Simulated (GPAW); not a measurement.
GdO:

```xyz
2
Lattice="2.8018 0.0000 0.0000 0.0000 2.8018 0.0000 0.0000 0.0000 2.8018" Properties=species:S:1:pos:R:3 pbc="T T T"
Gd    0.0000    0.0000    0.0000
O     1.4009    1.4009    1.4009
```

The cell comes from a database or a generator and needn't be the stable form of this composition.

Base run:

* Program: GPAW 26.7.0
* Functional: r2SCAN
* Potentials or basis: GPAW PAW data sets (gpaw-data 1.2.1)
* Cutoff: 600 eV
* Basis: pw
* k mesh: 7 × 7 × 7
* Occupations: gaussian, width 0.05 eV
* Spin: collinear spin, ferromagnetic start
* Starting moments: [7.0, 0.0] μB
* Hubbard terms: Gd f U = 7 eV

Its results: band gap on the k mesh none (metal or under the smearing width); pressure 46.5 GPa; net moment 7.27 μB per cell; site moments Gd +7.07; O -0.04 μB.

Q: The run is repeated on the same cell with these changes: hubbard terms from Gd f U = 7 eV to Gd f U = 3.5 eV. What comes out?

A: Band gap on the k mesh none (metal or under the smearing width); pressure 44.7 GPa; net moment 7.22 μB per cell; site moments Gd +7.02; O -0.02 μB.

Caveats: the cutoff is short for stress and forces, so pressures can be off by a GPa or more; one-centre terms of the f shell are cut off; the pressure on the cell as given is tens of GPa; the PAW data sets were made with another functional, which shifts forces and pressure a little; spin-orbit coupling is left out, which moves the levels of the heavy elements; a cell with one magnetic atom can't hold antiferromagnetic order, which such compounds often take.

Of two timed runs behind this (inputs of 2 atoms), the shorter took 61 s of wall time and the longer 64 s, on one thread of Intel Xeon Platinum 8259CL (Skylake/Cascade Lake) or Intel Xeon at 2.7 GHz. The hosts were shared with other jobs, which can slow a run.
